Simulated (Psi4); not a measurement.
# CH5Bi (BiH2Me) at DLPNO-MP2/def2-SVP (density fitting, core potential, density fitting for correlation, pno convergence loose, sweep point 1)

Aim: the energy change on altering one bond length of CH5Bi (BiH2Me) at DLPNO-MP2/def2-SVP (density fitting, core potential, density fitting for correlation, pno convergence loose, sweep point 1), from 2 runs. 

Program for the calculation: Psi4 1.11.

### Step 1. The system as given

CH5Bi: 7 atoms, total charge 0, spin state singlet. As SMILES, `[H][Bi]([H])[CH3]`. The shape comes from GFN2-xTB, which is rough for such elements, and wasn't checked as a minimum.

Bond lengths: Bi1–C4 2.275 Å, Bi1–H2 1.777 Å, Bi1–H3 1.777 Å, C4–H5 1.082 Å, C4–H6 1.079 Å, C4–H7 1.082 Å. Angles: Bi1–C4–H5 109.5°, Bi1–C4–H6 109.5°, Bi1–C4–H7 109.8°, H2–Bi1–C4 91.5°, H3–Bi1–C4 91.7°, H5–C4–H6 109.3°, H5–C4–H7 109.3°, H6–C4–H7 109.3°, H2–Bi1–H3 88.8°.

### Step 2. A single-point energy at DLPNO-MP2/def2-SVP (density fitting, core potential, density fitting for correlation, pno convergence loose, sweep point 1)

Input file run.py:

```python
import psi4

psi4.set_memory('1600 MB')
psi4.set_num_threads(1)
psi4.set_output_file('run.log', False)

geom = psi4.geometry("""
Bi     0.489000     0.897280     1.079590
H      1.949360     0.881040     0.067260
H     -0.196680     2.135940     0.005290
C     -0.448680    -0.777580    -0.142190
H      0.092810    -1.697710     0.030720
H     -0.403630    -0.527990    -1.191140
H     -1.482190    -0.910980     0.150470
symmetry c1
""")

psi4.set_options(dict(basis='def2-SVP', puream=True, scf_type='df', num_frozen_docc=5, pno_convergence='loose'))

energy_value, wavefunction = psi4.energy('dlpno-mp2', return_wfn=True)
print(f'total energy {energy_value:.8f} hartree = {energy_value * 27.211386:.5f} eV')
```

Run with:

```
$ python run.py
```

run.log:

```text
[...]
    !!!  WARNING: ECP capability is in beta. Please check occupations closely.  !!!
[...]
  Running in c1 symmetry.
[...]
  Nuclear repulsion =   71.754712115866297
[...]
  Multiplicity = 1
[...]
  Nalpha       = 17
  Nbeta        = 17
[...]
    Number of basis functions: 65
[...]
   @DF-RHF iter   1:  -254.15531010826740   -2.45722e+00   6.09824e-03 DIIS/ADIIS
[...]
    Orbital Energies [Eh]
    ---------------------
    Doubly Occupied:
       1A    -11.229697     2A     -6.678787     3A     -4.257781
       4A     -4.257447     5A     -4.252447     6A     -1.317246
       7A     -1.316144     8A     -1.308715     9A     -1.308690
      10A     -1.304245    11A     -0.928330    12A     -0.748785
      13A     -0.561812    14A     -0.560637    15A     -0.424884
      16A     -0.405173    17A     -0.344677
[...]
  @DF-RHF Final Energy:  -254.25880530806543
   => Energetics <=
    Nuclear Repulsion Energy =             71.7547121158662975
    One-Electron Energy =                -569.6160401999538863
    Two-Electron Energy =                 243.6025227760221412
    Total Energy =                       -254.2588053080654333
[...]
 Multipole Moments:
 ------------------------------------------------------------------------------------
     Multipole            Electronic (a.u.)      Nuclear  (a.u.)        Total (a.u.)
 ------------------------------------------------------------------------------------
 L = 1.  Multiply by 2.5417464519 to convert [e a0] to [Debye]
 Dipole X            :         11.2878609          -11.4176515           -0.1297906
 Dipole Y            :         20.4539002          -20.6614434           -0.2075432
 Dipole Z            :         20.1284503          -19.8422157            0.2862346
 Magnitude           :                                                    0.3766298
[...]
  @LMP2 iter   5:  -0.279855561769 -2.277e-08  5.486e-07
[...]
```

On the terminal:

```text
total energy -254.53874048 hartree = -6926.35192 eV
```

Wall time 3.3 s (1 thread of Intel Xeon Platinum 8259CL at 2.50GHz (Skylake/Cascade Lake), shared host); peak memory 0.22 GiB.

### Step 3. The distorted shape, same level

Input file run.py:

```python
import psi4

psi4.set_memory('1600 MB')
psi4.set_num_threads(1)
psi4.set_output_file('psi4.out', False)

molecule = psi4.geometry("""
0 1
Bi     0.676536     1.232251     1.323945
H      2.136896     1.216011     0.311615
H     -0.009144     2.470911     0.249645
C     -0.448680    -0.777580    -0.142190
H      0.092810    -1.697710     0.030720
H     -0.403630    -0.527990    -1.191140
H     -1.482190    -0.910980     0.150470
symmetry c1
""")

options = {'basis': 'def2-SVP', 'reference': 'rhf', 'puream': True, 'scf_type': 'df', 'num_frozen_docc': 5, 'pno_convergence': 'loose'}
psi4.set_options(options)

result, w = psi4.energy('dlpno-mp2', molecule=molecule, return_wfn=True)
print(f'dlpno-mp2 energy: {result:.10f} Eh')
for k, v in sorted(psi4.core.scalar_variables().items()):
    print(f'{k:45s} {v:18.10f}')
```

Run with:

```
$ python run.py
```

psi4.out:

```text
[...]
    !!!  WARNING: ECP capability is in beta. Please check occupations closely.  !!!
[...]
  Running in c1 symmetry.
[...]
  Nuclear repulsion =   64.360452369105943
[...]
  Multiplicity = 1
[...]
  Nalpha       = 17
  Nbeta        = 17
[...]
    Number of basis functions: 65
[...]
   @DF-RHF iter   1:  -254.11561722933558   -2.65671e+00   6.00661e-03 ADIIS/DIIS
[...]
    Orbital Energies [Eh]
    ---------------------
    Doubly Occupied:
       1A    -11.242124     2A     -6.689948     3A     -4.268281
       4A     -4.268156     5A     -4.263691     6A     -1.326391
       7A     -1.323273     8A     -1.319190     9A     -1.317730
      10A     -1.314637    11A     -0.901722    12A     -0.754820
      13A     -0.548783    14A     -0.548460    15A     -0.432894
      16A     -0.386837    17A     -0.323973
[...]
  @DF-RHF Final Energy:  -254.23112143111206
   => Energetics <=
    Nuclear Repulsion Energy =             64.3604523691059427
    One-Electron Energy =                -554.7213250025145044
    Two-Electron Energy =                 236.1297512022965179
    Total Energy =                       -254.2311214311120580
[...]
 Multipole Moments:
 ------------------------------------------------------------------------------------
     Multipole            Electronic (a.u.)      Nuclear  (a.u.)        Total (a.u.)
 ------------------------------------------------------------------------------------
 L = 1.  Multiply by 2.5417464519 to convert [e a0] to [Debye]
 Dipole X            :         13.8028001          -13.8062608           -0.0034607
 Dipole Y            :         24.9421319          -24.9279034            0.0142285
 Dipole Z            :         23.3741428          -22.9545174            0.4196254
 Magnitude           :                                                    0.4198808
[...]
  @LMP2 iter   5:  -0.281860498382 -4.860e-08  8.309e-07
[...]
```

The script printed:

```text
dlpno-mp2 energy: -254.5130596529 Eh
CURRENT CORRELATION ENERGY                         -0.2819382218
CURRENT ENERGY                                   -254.5130596529
CURRENT REFERENCE ENERGY                         -254.2311214311
CUSTOM SCS-MP2 CORRELATION ENERGY                  -0.2863541599
CUSTOM SCS-MP2 TOTAL ENERGY                      -254.5174755910
DD SOLVATION ENERGY                                 0.0000000000
HF KINETIC ENERGY                                 109.1226281517
HF POTENTIAL ENERGY                              -363.3537495828
HF TOTAL ENERGY                                  -254.2311214311
HF VIRIAL RATIO                                     3.3297745457
MP2 CORRELATION ENERGY                             -0.2819382218
MP2 DOUBLES ENERGY                                 -0.2819382218
MP2 OPPOSITE-SPIN CORRELATION ENERGY               -0.2219653435
MP2 SAME-SPIN CORRELATION ENERGY                   -0.0599872431
MP2 SINGLES ENERGY                                  0.0000000000
MP2 TOTAL ENERGY                                 -254.5130596529
NUCLEAR REPULSION ENERGY                           64.3604523691
ONE-ELECTRON ENERGY                              -554.7213250025
PCM POLARIZATION ENERGY                             0.0000000000
PE ENERGY                                           0.0000000000
SCF ITERATION ENERGY                             -254.2311214311
SCF ITERATIONS                                     11.0000000000
SCF TOTAL ENERGY                                 -254.2311214311
SCS-MP2 CORRELATION ENERGY                         -0.2863541599
SCS-MP2 TOTAL ENERGY                             -254.5174755910
TWO-ELECTRON ENERGY                               236.1297512023
```

Wall time 3.3 s (1 thread of Intel Xeon Platinum 8259CL at 2.50GHz (Skylake/Cascade Lake), shared host); peak memory 0.22 GiB.

### Step 4. What came out

Level: DLPNO-MP2/def2-SVP (density fitting, core potential, density fitting for correlation, pno convergence loose, sweep point 1), 5 core orbitals frozen.

```
                                                          quantity          value
                                         first shape: total energy  -254.53874 Eh
                  first shape: HOMO energy (Hartree–Fock orbitals)       -9.38 eV
                  first shape: LUMO energy (Hartree–Fock orbitals)        2.88 eV
                first shape: HOMO–LUMO gap (Hartree–Fock orbitals)       12.26 eV
          first shape: correlation energy (5 core orbitals frozen)     -279.9 mEh
                                     distorted shape: total energy  -254.51306 Eh
              distorted shape: HOMO energy (Hartree–Fock orbitals)       -8.82 eV
              distorted shape: LUMO energy (Hartree–Fock orbitals)        1.78 eV
            distorted shape: HOMO–LUMO gap (Hartree–Fock orbitals)       10.59 eV
      distorted shape: correlation energy (5 core orbitals frozen)     -281.9 mEh
energy change with the Bi1–C4 bond stretched from 2.275 to 2.730 Å       0.699 eV
```

What this shows: With the Bi1–C4 bond stretched from 2.275 to 2.730 Å the energy rises by 0.70 eV (67.4 kJ/mol). The first shape isn't relaxed at this level, so the change isn't measured from a minimum.
